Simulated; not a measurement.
# AlGaSbN: lattice vibrations and screening

Aim: for AlGaSbN, relax the cell, relax to small forces and stress and get the zone-centre modes.

Computed with an electronic-structure code (DFT PBE, scalar-relativistic, plane waves, PAW, unless a step's input says otherwise).

### Step 1. The system as given

Symmetry: Pmm2, No. 25, orthorhombic system. Conventional cell: a = 3.518 Å, b = 3.518 Å, c = 4.955 Å, α = 90.00°, β = 90.00°, γ = 90.00°. Al (site symmetry mm2) is surrounded by 2 Sb at 2.12 Å and 2 N at 2.12 Å. Ga (site symmetry mm2) has 2 Sb at 2.19 Å and 2 N at 2.19 Å as nearest neighbours. Around Sb (site symmetry mm2) lie 2 Al at 2.12 Å and 2 Ga at 2.19 Å. Around N (site symmetry mm2) lie 2 Al at 2.12 Å and 2 Ga at 2.19 Å.

Structure file:

```cif
data_structure
_symmetry_space_group_name_H-M 'Pmm2'
_symmetry_Int_Tables_number 25
_cell_length_a 3.5181
_cell_length_b 3.5181
_cell_length_c 4.9551
_cell_angle_alpha 90.000
_cell_angle_beta 90.000
_cell_angle_gamma 90.000
_cell_volume 61.33
loop_
_atom_site_label
_atom_site_type_symbol
_atom_site_symmetry_multiplicity
_atom_site_Wyckoff_symbol
_atom_site_fract_x
_atom_site_fract_y
_atom_site_fract_z
_atom_site_occupancy
Al1 Al 1 d 0.50000 0.50000 0.50000 1
Ga1 Ga 1 a 0.00000 0.00000 0.00000 1
Sb1 Sb 1 c 0.50000 0.00000 0.73826 1
N1 N 1 b 0.00000 0.50000 0.26174 1
```

This is a trial structure built by rule; it need not be a known or stable form of this composition.

### Step 2. Quick check of gap, pressure and forces

The input, input.yaml:

```yaml
crystal:
  lattice:
    - [3.5180596347, 0.0, 0.0]
    - [0.0, 3.5180596347, 0.0]
    - [0.0, 0.0, 4.9550891187]
  atoms:
    - { symbol: Al, position: [0.5, 0.5, 0.5] }
    - { symbol: Ga, position: [0.0, 0.0, 0.0] }
    - { symbol: Sb, position: [0.5, 0.0, 0.73826481] }
    - { symbol: "N", position: [0.0, 0.5, 0.26173519] }
basis:
  ecutwfc: 420
kpoints:
  mp_grid: { grid: [6, 6, 4] }
hamiltonian:
  xc: pbe
scf:
  occupations: { method: gaussian, width: 0.1 }
output:
  forces: true
  stress: true
  eigenvalues: true
```

Run with:

```bash
> dft run input.yaml --threads 2 --pin off --max-ram 7168MiB --backend cpu --events-out ev --progress --plain --runs-dir out
```

The program printed, cut to the lines that bear on the results:

```text
[...]
SCF converged after 6 iterations
Free energy (F): -11183.315499 eV
[...]
E sigma→0 (E₀):  -11183.314747 eV
Entropy (-TS):   -0.001504 eV (-0.376 meV/atom)
Fermi energy:    10.984660 eV
[...]
--- Forces (eV/Å), atoms counted from 1 ---
  atom   1  Al     0.00000000     0.00000000   -11.83638359
  atom   2  Ga     0.00000000     0.00000000     9.38969927
  atom   3  Sb     0.00000000     0.00000000     2.13719444
  atom   4  N      0.00000000     0.00000000     0.30937801
[...]
--- Stress (GPa, compression-positive) ---
       46.702007       0.000000       0.000000
        0.000000      64.849502       0.000000
        0.000000       0.000000      47.318574
  P = ⅓ Tr σ = 52.9567 GPa (529.567 kbar)
--- Band table (eV; the first three rows and the last of 48) ---
  k-point 0: bands = ["-18.1952", "-18.1284", "-18.1253", "-18.0300", "-18.0036", "-4.5521", "-4.3951", "-4.2195", "-4.1660", "-4.1627", "-3.8477", "-0.7511", "4.0033", "7.9618", "7.9748", "10.3102", "10.9265", "10.9325", "11.4986", "13.6247", "15.3367", "16.6575"]
[...]
```

Wall time 5 s (2 threads of Intel Xeon Platinum 8259CL at 2.50GHz (Skylake/Cascade Lake), shared host); peak memory 0.46 GiB.

Read-out: pressure 53.0 GPa, largest force 11.84 eV/Å, gap on this mesh none (metal). With stress or forces this large, a rough relaxation on a coarse mesh goes ahead of the careful one.

### Step 3. Coarse relaxation

Edit input.yaml of step 2 so:

```diff
@@ -22 +22,6 @@
   eigenvalues: true
+relax:
+  adjacent_minimum: "off"
+  f_tol: 0.05
+  max_steps: 80
+  cell: { stress_tol: 0.5 }
```

Run with:

```bash
> dft run input.yaml --threads 2 --pin off --max-ram 7168MiB --backend cpu --events-out ev --progress --plain --runs-dir out
```

The program printed:

```text
Warning: RAYON_NUM_THREADS=2 ignored (pool sized by the plan → 2); use --threads N
Engine: dft, x86_64-unknown-linux-gnu
Pseudopotentials: kind: paw
Pseudopotential: Al, paw, valence charge 3, recommended cutoff 420 eV (normal), Al.paw
Pseudopotential: Ga, paw, valence charge 13, recommended cutoff 420 eV (normal), Ga.paw
Pseudopotential: Sb, paw, valence charge 15, recommended cutoff 420 eV (normal), Sb.paw
Pseudopotential: N, paw, valence charge 5, recommended cutoff 420 eV (normal), N.paw
Functional definition: PBE
  parameter kappa = 0.804
  parameter beta = 0.06672455060314922
  exchange = pbe_x(kappa = kappa, mu = beta*pi^2/3)
  correlation = pbe_c(beta = beta)
Crystal: 4 atoms, lattice volume = 61.328 Å³
Basis set: ecut = 420 eV, 1213 PW (Γ), exchange–correlation on 48×48×72 points (8 copies of the dense FFT grid, shifted against one another)
Bands: 22, of which v1, the nominal top of the filled ones, is band 18 counted from 1 (17 counted from 0)
Symmetry: 4 space group operations
Space group: Pmm2 (ITA 25), of the structure as read, at distance tolerance 3.9e-5 Å
k-points: 48 of 144 (time reversal used)
Non-local potential: Al, projectors of the file, l = 0: 2, l = 1: 2, l = 2: 1
Non-local potential: Ga, projectors of the file, l = 0: 2, l = 1: 2, l = 2: 3, l = 3: 1
Non-local potential: Sb, projectors of the file, l = 0: 2, l = 1: 2, l = 2: 2, l = 3: 2
Non-local potential: N, projectors of the file, l = 0: 2, l = 1: 2, l = 2: 1
PAW form: soft (Blöchl's): semilocal exchange-correlation on the pseudo side does not see the compensation charge
PAW one-centre angular grid: Al, 110 points (default); XC on 64 Gauss nodes
PAW one-centre angular grid: Ga, 590 points (default); XC on 64 Gauss nodes
PAW one-centre angular grid: Sb, 590 points (default); XC on 64 Gauss nodes
PAW one-centre angular grid: N, 110 points (default); XC on 64 Gauss nodes
Initial density: superposition of atomic densities (neutral atoms: chi_scale 0, normalization atom), corrected by the library's trained network
Initial wavefunctions: pseudopotential atomic-orbital guess
Functional: x = pbe(κ = 0.804, μ = 0.2195149727645171), c = pbe(β = 0.06672455060314922)
SCF iter   1: F=—  HF=-11183.316465 eV  |F-HF|=—  |Δ(HF+E_count)|=         —  Δρ=3.50e-3  dr2=7.84e-3  ethr=1.77e-3  ⟨swp⟩=6.4  Hψ=5317  notcnv=0
preconditioner: auto → none  [insulator: Δε(μ)=0.521 eV  Ē_g=13.682 eV  σ=0.100 eV  W_gap=0.73  n_scr=14 (ndim 8)  ℏωp=24.2 eV  f_vac=0.000  D(μ)=0.29/eV (n_scr^D=0)  ε∞_Penn≈4.1]
SCF iter   2: F=—  HF=-11183.315319 eV  |F-HF|=—  |Δ(HF+E_count)|=   1.15e-3  Δρ=1.28e-3  dr2=7.25e-4  ethr=2.18e-5  ⟨swp⟩=2.0  Hψ=2068  notcnv=0
SCF iter   3: F=—  HF=-11183.315542 eV  |F-HF|=—  |Δ(HF+E_count)|=   2.23e-4  Δρ=3.51e-4  dr2=4.54e-5  ethr=2.01e-6  ⟨swp⟩=3.0  Hψ=1916  notcnv=0
SCF iter   4: F=—  HF=-11183.315498 eV  |F-HF|=—  |Δ(HF+E_count)|=   4.39e-5  Δρ=1.18e-4  dr2=6.11e-6  ethr=1.26e-7  ⟨swp⟩=2.0  Hψ=1681  notcnv=0
SCF iter   5: F=—  HF=-11183.315499 eV  |F-HF|=—  |Δ(HF+E_count)|=   7.51e-7  Δρ=3.32e-5  dr2=5.64e-7  ethr=1.70e-8  ⟨swp⟩=2.0  Hψ=1681  notcnv=0
SCF iter   6: F=-11183.315499 eV  HF=-11183.315499 eV  |F-HF|=1.43e-8  |Δ(HF+E_count)|=   4.13e-7  Δρ=8.13e-6  dr2=3.78e-8  ethr=2.78e-10  ⟨swp⟩=6.3  Hψ=5135  notcnv=0
SCF 1 converged in 6 iterations: F = -11183.315499 eV  dr2 = 3.78e-8
relax step   1: F+E_penalty+E_count = -11183.31549944 eV  Δ(F+E_penalty+E_count) = +0.000e0 eV  max|allowed force component| = 1.184e1 eV/Å  Δτ_max = 0.0000 Å  P = +52.957 GPa  Ω = 61.328 Å³  (6 SCF iters, dr2 threshold 1.00e-7 eV, accepted)
Crystal: 4 atoms, lattice volume = 66.184 Å³
Basis set: ecut = 420 eV, 1277 PW (Γ), exchange–correlation on 48×48×72 points (8 copies of the dense FFT grid, shifted against one another)
Initial density: handed on by an earlier stage of this run
Initial wavefunctions: those handed on with the density
iter 1 solved again at ethr=4.25e-4 eV; its pass at ethr=3.10e-3 eV (dr2=1.53e-1 eV) is discarded
SCF iter   1: F=—  HF=-11187.327903 eV  |F-HF|=—  |Δ(HF+E_count)|=         —  Δρ=1.97e-2  dr2=1.53e-1  ethr=4.25e-4  ⟨swp⟩=1.0  Hψ=6372  notcnv=0
preconditioner: auto → Kerker (q_TF=auto, 2.465 Å⁻¹)  [metal: Δε(μ)=0.052 eV  Ē_g=13.437 eV  σ=0.100 eV  W_gap=0.28  n_scr=18 (ndim 8)  ℏωp=23.3 eV  f_vac=0.003  D(μ)=0.83/eV (n_scr^D=2)]
SCF iter   2: F=—  HF=-11187.306840 eV  |F-HF|=—  |Δ(HF+E_count)|=   2.11e-2  Δρ=9.91e-3  dr2=3.99e-2  ethr=4.24e-4  ⟨swp⟩=2.9  Hψ=1820  notcnv=0
SCF iter   3: F=—  HF=-11187.303795 eV  |F-HF|=—  |Δ(HF+E_count)|=   3.04e-3  Δρ=3.49e-3  dr2=7.85e-3  ethr=1.11e-4  ⟨swp⟩=2.0  Hψ=1847  notcnv=0
SCF iter   4: F=—  HF=-11187.302661 eV  |F-HF|=—  |Δ(HF+E_count)|=   1.13e-3  Δρ=1.17e-3  dr2=8.63e-4  ethr=2.18e-5  ⟨swp⟩=2.0  Hψ=1657  notcnv=0
SCF iter   5: F=—  HF=-11187.302914 eV  |F-HF|=—  |Δ(HF+E_count)|=   2.53e-4  Δρ=5.68e-4  dr2=2.79e-4  ethr=2.40e-6  ⟨swp⟩=2.0  Hψ=1682  notcnv=0
SCF iter   6: F=—  HF=-11187.302713 eV  |F-HF|=—  |Δ(HF+E_count)|=   2.01e-4  Δρ=1.83e-4  dr2=4.11e-5  ethr=7.74e-7  ⟨swp⟩=2.0  Hψ=1671  notcnv=0
SCF iter   7: F=—  HF=-11187.302725 eV  |F-HF|=—  |Δ(HF+E_count)|=   1.22e-5  Δρ=6.91e-5  dr2=7.70e-6  ethr=1.14e-7  ⟨swp⟩=2.0  Hψ=1615  notcnv=0
SCF iter   8: F=—  HF=-11187.302727 eV  |F-HF|=—  |Δ(HF+E_count)|=   1.39e-6  Δρ=2.17e-5  dr2=7.14e-7  ethr=2.14e-8  ⟨swp⟩=2.0  Hψ=1410  notcnv=0
SCF iter   9: F=-11187.302727 eV  HF=-11187.302727 eV  |F-HF|=1.94e-8  |Δ(HF+E_count)|=   5.65e-9  Δρ=8.18e-6  dr2=8.38e-8  ethr=1.11e-9  ⟨swp⟩=6.5  Hψ=5023  notcnv=0
SCF 2 converged in 9 iterations: F = -11187.302727 eV  dr2 = 8.38e-8
relax step   2: F+E_penalty+E_count = -11187.30272650 eV  Δ(F+E_penalty+E_count) = -3.987e0 eV  max|allowed force component| = 5.359e0 eV/Å  Δτ_max = 0.1942 Å  P = +23.426 GPa  Ω = 66.184 Å³  energy of the carried Pulay correction = -5.967e-3 eV  (9 SCF iters, dr2 threshold 4.00e-7 eV, accepted)
Crystal: 4 atoms, lattice volume = 70.022 Å³
Basis set: ecut = 420 eV, 1381 PW (Γ), exchange–correlation on 48×48×72 points (8 copies of the dense FFT grid, shifted against one another)
iter 1 solved again at ethr=9.03e-4 eV; its pass at ethr=3.10e-3 eV (dr2=3.25e-1 eV) is discarded
SCF iter   1: F=—  HF=-11188.772628 eV  |F-HF|=—  |Δ(HF+E_count)|=         —  Δρ=1.93e-2  dr2=3.23e-1  ethr=9.03e-4  ⟨swp⟩=1.0  Hψ=7053  notcnv=0
preconditioner: auto → Kerker (q_TF=auto, 2.442 Å⁻¹)  [metal: Δε(μ)=0.020 eV  Ē_g=12.989 eV  σ=0.100 eV  W_gap=0.11  n_scr=16 (ndim 8)  ℏωp=22.6 eV  f_vac=0.006  D(μ)=2.63/eV (n_scr^D=20)]
SCF iter   2: F=—  HF=-11188.733867 eV  |F-HF|=—  |Δ(HF+E_count)|=   3.88e-2  Δρ=8.86e-3  dr2=5.98e-2  ethr=8.98e-4  ⟨swp⟩=2.1  Hψ=1309  notcnv=0
SCF iter   3: F=—  HF=-11188.728166 eV  |F-HF|=—  |Δ(HF+E_count)|=   5.70e-3  Δρ=3.02e-3  dr2=8.54e-3  ethr=1.66e-4  ⟨swp⟩=2.0  Hψ=1926  notcnv=0
SCF iter   4: F=—  HF=-11188.727792 eV  |F-HF|=—  |Δ(HF+E_count)|=   3.74e-4  Δρ=1.05e-3  dr2=1.00e-3  ethr=2.37e-5  ⟨swp⟩=2.0  Hψ=1599  notcnv=0
SCF iter   5: F=—  HF=-11188.727917 eV  |F-HF|=—  |Δ(HF+E_count)|=   1.25e-4  Δρ=5.15e-4  dr2=2.13e-4  ethr=2.79e-6  ⟨swp⟩=2.0  Hψ=1711  notcnv=0
SCF iter   6: F=—  HF=-11188.727830 eV  |F-HF|=—  |Δ(HF+E_count)|=   8.66e-5  Δρ=1.75e-4  dr2=3.00e-5  ethr=5.91e-7  ⟨swp⟩=2.0  Hψ=1709  notcnv=0
SCF iter   7: F=—  HF=-11188.727847 eV  |F-HF|=—  |Δ(HF+E_count)|=   1.64e-5  Δρ=7.32e-5  dr2=6.39e-6  ethr=8.33e-8  ⟨swp⟩=2.0  Hψ=1639  notcnv=0
SCF iter   8: F=—  HF=-11188.727851 eV  |F-HF|=—  |Δ(HF+E_count)|=   3.99e-6  Δρ=1.90e-5  dr2=4.85e-7  ethr=1.77e-8  ⟨swp⟩=2.0  Hψ=1427  notcnv=0
SCF iter   9: F=-11188.727851 eV  HF=-11188.727851 eV  |F-HF|=4.14e-8  |Δ(HF+E_count)|=   1.55e-7  Δρ=7.64e-6  dr2=1.05e-7  ethr=1.11e-9  ⟨swp⟩=6.9  Hψ=5247  notcnv=0
SCF 3 converged in 9 iterations: F = -11188.727851 eV  dr2 = 1.05e-7
relax step   3: F+E_penalty+E_count = -11188.72785090 eV  Δ(F+E_penalty+E_count) = -1.425e0 eV  max|allowed force component| = 1.871e0 eV/Å  Δτ_max = 0.1618 Å  P = +8.576 GPa  Ω = 70.022 Å³  energy of the carried Pulay correction = -1.037e-2 eV  (9 SCF iters, dr2 threshold 4.00e-7 eV, accepted)
[... from here on, the SCF cycles and remarks between the steps are left out ...]
relax step   4: F+E_penalty+E_count = -11189.16464709 eV  Δ(F+E_penalty+E_count) = -4.368e-1 eV  max|allowed force component| = 9.262e-1 eV/Å  Δτ_max = 0.1031 Å  P = +3.804 GPa  Ω = 71.849 Å³  energy of the carried Pulay correction = -1.238e-2 eV  (9 SCF iters, dr2 threshold 4.00e-7 eV, accepted)
relax step   5: F+E_penalty+E_count = -11189.21498335 eV  Δ(F+E_penalty+E_count) = -5.034e-2 eV  max|allowed force component| = 8.221e-1 eV/Å  Δτ_max = 0.0962 Å  P = +1.778 GPa  Ω = 73.463 Å³  energy of the carried Pulay correction = -1.411e-2 eV  (7 SCF iters, dr2 threshold 4.00e-7 eV, accepted)
relax step   6: F+E_penalty+E_count = -11189.27991991 eV  Δ(F+E_penalty+E_count) = -6.494e-2 eV  max|allowed force component| = 2.889e-1 eV/Å  Δτ_max = 0.0423 Å  P = -1.143 GPa  Ω = 75.363 Å³  energy of the carried Pulay correction = -1.610e-2 eV  (8 SCF iters, dr2 threshold 4.00e-7 eV, accepted)
relax step   7: F+E_penalty+E_count = -11189.29613660 eV  Δ(F+E_penalty+E_count) = -1.622e-2 eV  max|allowed force component| = 1.843e-1 eV/Å  Δτ_max = 0.0424 Å  P = +0.015 GPa  Ω = 74.342 Å³  energy of the carried Pulay correction = -1.504e-2 eV  (8 SCF iters, dr2 threshold 4.00e-7 eV, accepted)
relax step   8: F+E_penalty+E_count = -11189.30197115 eV  Δ(F+E_penalty+E_count) = -5.835e-3 eV  max|allowed force component| = 3.561e-2 eV/Å  Δτ_max = 0.0201 Å  P = +0.005 GPa  Ω = 74.442 Å³  energy of the carried Pulay correction = -1.514e-2 eV  (6 SCF iters, dr2 threshold 4.00e-7 eV, accepted)
relax step   9: F+E_penalty+E_count = -11189.35971164 eV  Δ(F+E_penalty+E_count) = -5.774e-2 eV  max|allowed force component| = 3.692e-2 eV/Å  Δτ_max = 0.0000 Å  P = +0.953 GPa  Ω = 74.442 Å³  stress off target by 1.61e0 GPa  SCF on the basis re-selected at this cell (its energy is not comparable with the rows above)  (7 SCF iters)
relax step  10: F+E_penalty+E_count = -11189.36359753 eV  Δ(F+E_penalty+E_count) = -3.886e-3 eV  max|allowed force component| = 2.923e-2 eV/Å  Δτ_max = 0.0054 Å  P = -0.313 GPa  Ω = 75.675 Å³  energy of the carried Pulay correction = -1.346e-3 eV  (6 SCF iters, dr2 threshold 4.00e-7 eV, accepted)
iter 1 solved again at ethr=2.92e-7 eV; its pass at ethr=3.10e-3 eV (dr2=1.05e-4 eV) is discarded
SCF iter   1: F=—  HF=-11189.364539 eV  |F-HF|=—  |Δ(HF+E_count)|=         —  Δρ=2.38e-4  dr2=1.33e-6  ethr=2.92e-7  ⟨swp⟩=2.9  Hψ=7827  notcnv=0
preconditioner: auto → none  [insulator: Δε(μ)=0.121 eV  Ē_g=12.444 eV  σ=0.100 eV  W_gap=0.54  n_scr=16 (ndim 8)  ℏωp=21.8 eV  f_vac=0.002  D(μ)=0.83/eV (n_scr^D=2)  ε∞_Penn≈4.1]
SCF iter   2: F=—  HF=-11189.364874 eV  |F-HF|=—  |Δ(HF+E_count)|=   3.35e-4  Δρ=1.19e-4  dr2=3.28e-7  ethr=3.69e-9  ⟨swp⟩=2.0  Hψ=1670  notcnv=0
SCF iter   3: F=—  HF=-11189.364997 eV  |F-HF|=—  |Δ(HF+E_count)|=   1.23e-4  Δρ=2.04e-5  dr2=4.07e-8  ethr=9.10e-10  ⟨swp⟩=2.0  Hψ=1667  notcnv=0
iter 4 did not close the SCF: its close was put off for the readings that it lacked (scf_convergence_deferred on its scf_iter line)
SCF iter   4: F=-11189.365001 eV  HF=-11189.365001 eV  |F-HF|=6.36e-8  |Δ(HF+E_count)|=   3.43e-6  Δρ=3.15e-6  dr2=2.58e-9  ethr=1.13e-10  ⟨swp⟩=2.0  Hψ=1679  notcnv=0
iter 5 did not close the SCF: its close was put off for the readings that it lacked (scf_convergence_deferred on its scf_iter line)
SCF iter   5: F=-11189.365001 eV  HF=-11189.365001 eV  |F-HF|=8.53e-10  |Δ(HF+E_count)|=   6.47e-8  Δρ=5.93e-7  dr2=2.30e-10  ethr=7.17e-12  ⟨swp⟩=2.0  Hψ=1678  notcnv=0
SCF iter   6: F=-11189.365001 eV  HF=-11189.365001 eV  |F-HF|=2.55e-11  |Δ(HF+E_count)|=  9.46e-10  Δρ=2.21e-7  dr2=2.49e-11  ethr=1.00e-12  ⟨swp⟩=2.0  Hψ=3440  notcnv=0
SCF 11 converged in 6 iterations: F = -11189.365001 eV  dr2 = 2.49e-11
relax step  11: F+E_penalty+E_count = -11189.36500058 eV  Δ(F+E_penalty+E_count) = -1.403e-3 eV  max|allowed force component| = 2.911e-2 eV/Å  Δτ_max = 0.0000 Å  P = -0.315 GPa  Ω = 75.675 Å³  stress off target by 3.41e-1 GPa  SCF on the basis re-selected at this cell (its energy is not comparable with the rows above)  (6 SCF iters)
basis re-selected at this cell: Δ(F+E_penalty+E_count) = -1.403e-3 eV, ΔP = -0.001 GPa vs the last step (what re-selecting the basis moved, of the pressure what is left beyond the Pulay correction that the steps carried, after the strain that the cell walked since its last selection, with what the two solves' SCF thresholds leave and, on support functions, any second-order correction that the steps lacked; it is no measure of the basis error at this ecutwfc). This SCF's stress stands 3.41e-1 GPa from its target on what of the cell is left free (relax.cell.stress_tol is 5.00e-1 GPa) and its largest allowed force component is 2.91e-2 eV/Å (relax.f_tol is 5.00e-2 eV/Å): within both
SCF converged after 6 iterations
Free energy (F): -11189.365001 eV
Harris-Foulkes:  -11189.365001 eV  (|F-HF|=2.55e-11)
Internal energy: -11189.360829 eV  (E = F + TS)
E sigma→0 (E₀):  -11189.362915 eV
Entropy (-TS):   -0.004172 eV (-1.043 meV/atom)
Fermi energy:    8.893359 eV
--- Per-component energies (eV) ---
  E_band       = -220.761159
  E_kinetic    = 474.869554
  E_local      = -4088.547514  (includes V_loc(G=0)·N_el)
  E_nonlocal   = 844.300903
  E_hartree    = 1869.507287
  E_xc         = -306.587153
  E_vxc        = -258.653216  (∫ρ·V_xc dr)
  E_paw        = -7160.464052  (= ΣΔE_a)
  E_vpaw       = -931.745397  (= ΣTr[D̂ρ^β])
  E_aug_tail   = -0.000029  (compensation charges beyond the density's cutoff)
  E_ewald      = -2822.439826
  E_smearing   = -0.004172  (= −TS)
  E_closure    = 0.000000  (closes the sum)
  Σ components = -11189.365001   (vs F -11189.365001, Δ=0.00e0)
--- Forces (eV/Å), atoms counted from 1 ---
  atom   1  Al     0.00000000     0.00000000     0.00498337
  atom   2  Ga     0.00000000     0.00000000    -0.02666838
  atom   3  Sb     0.00000000     0.00000000    -0.00742533
  atom   4  N      0.00000000     0.00000000     0.02911092
  max |Σ_I F_I| component: 5.73e-7 eV/Å
--- Stress (GPa, compression-positive) ---
       -0.288511       0.000000       0.000000
        0.000000      -0.314602       0.000000
        0.000000       0.000000      -0.340755
  P = ⅓ Tr σ = -0.3146 GPa (-3.146 kbar)
--- Band table (eV; the first three rows and the last of 48) ---
  k-point 0: bands = ["-19.9741", "-19.9528", "-19.9174", "-19.9054", "-19.8983", "-7.2985", "-6.4949", "-6.4933", "-6.4581", "-6.4039", "-6.0737", "-1.9544", "1.8099", "4.2217", "4.5275", "6.2612", "7.2552", "8.7927", "10.4377", "11.4231", "12.5403", "13.3052"]
  k-point 1: bands = ["-19.9740", "-19.9527", "-19.9174", "-19.9054", "-19.8983", "-7.2920", "-6.4947", "-6.4938", "-6.4584", "-6.4039", "-6.0406", "-2.1830", "2.2502", "4.2762", "4.5453", "5.4841", "8.1753", "8.5150", "10.3429", "11.6749", "12.2237", "13.8115"]
  k-point 2: bands = ["-19.9740", "-19.9528", "-19.9174", "-19.9053", "-19.8983", "-7.2855", "-6.4945", "-6.4942", "-6.4587", "-6.4039", "-6.0052", "-2.3883", "2.7631", "4.3344", "4.5630", "4.8721", "8.2655", "9.1198", "10.2512", "11.1356", "12.4269", "13.8035"]
  k-point 47: bands = ["-19.9712", "-19.9246", "-19.9214", "-19.9189", "-19.8770", "-6.9197", "-6.5546", "-6.4614", "-6.4541", "-6.4066", "-5.4179", "0.5499", "1.7539", "2.2045", "4.4454", "4.7144", "4.8504", "5.2633", "10.8898", "11.8785", "12.0745", "12.4579"]
--- Relaxed structure (9 steps of the walk, 9 accepted, 2 SCFs on fresh bases) ---
  F+E_penalty+E_count = -11189.36500058 eV   max|allowed force component| = 2.911e-2 eV/Å   (the final SCF, on the basis selected at the relaxed cell)
  cell:  # Å, volume = 75.6754 Å³
    - [3.450065439242393, 0.0, 0.0]
    - [0.0, 3.843004475222223, 0.0]
    - [0.0, 0.0, 5.707635841747138]
  atoms:
    - { symbol: Al, position: [0.5, 0.5, 0.40905206398544947] }
    - { symbol: Ga, position: [0.0, 0.0, 0.09692078729924157] }
    - { symbol: Sb, position: [0.5, 0.0, 0.7382891025658866] }
    - { symbol: N, position: [0.0, 0.5, 0.25573804614942197] }
```

Run time: 64 s. Hardware: 2 threads of Intel Xeon Platinum 8259CL at 2.50GHz (Skylake/Cascade Lake), shared host; peak memory 0.51 GiB.

The steps of the relaxation:

```
step  energy from step 1 (eV/cell)  largest force component (eV/Å)  pressure (GPa)  volume (Å³)
   1                        0.0000                         11.8364           52.96        61.33
   2                       -3.9872                          5.3591           23.43        66.18
   3                       -5.4124                          1.8713            8.58        70.02
   4                       -5.8491                          0.9262            3.80        71.85
   5                       -5.8995                          0.8221            1.78        73.46
   6                       -5.9644                          0.2889           -1.14        75.36
   7                       -5.9806                          0.1843            0.02        74.34
   8                       -5.9865                          0.0356            0.01        74.44
   9                       -6.0442                          0.0369            0.95        74.44
  10                       -6.0481                          0.0292           -0.31        75.68
  11                       -6.0495                          0.0291           -0.31        75.68
```

Step 1 is the start. Steps 9, 11 each repeat the geometry before them on a plane-wave basis chosen anew, so the energy can jump there without any move.

|  | before | after | change |
| --- | --- | --- | --- |
| a (Å) | 3.518 | 3.450 | -1.9 % |
| b (Å) | 3.518 | 3.843 | +9.2 % |
| c (Å) | 4.955 | 5.708 | +15.2 % |
| volume (Å³/atom) | 15.33 | 18.92 | +23.4 % |
| shortest distance (Å) | 2.119 | 1.934 | -8.7 % |
| space group (0.01 Å) | Pmm2 | Pmm2 | same |

The run keeps the 4 symmetry operations of the start, so it could not have lowered the symmetry.

[end of part 1 of 4]
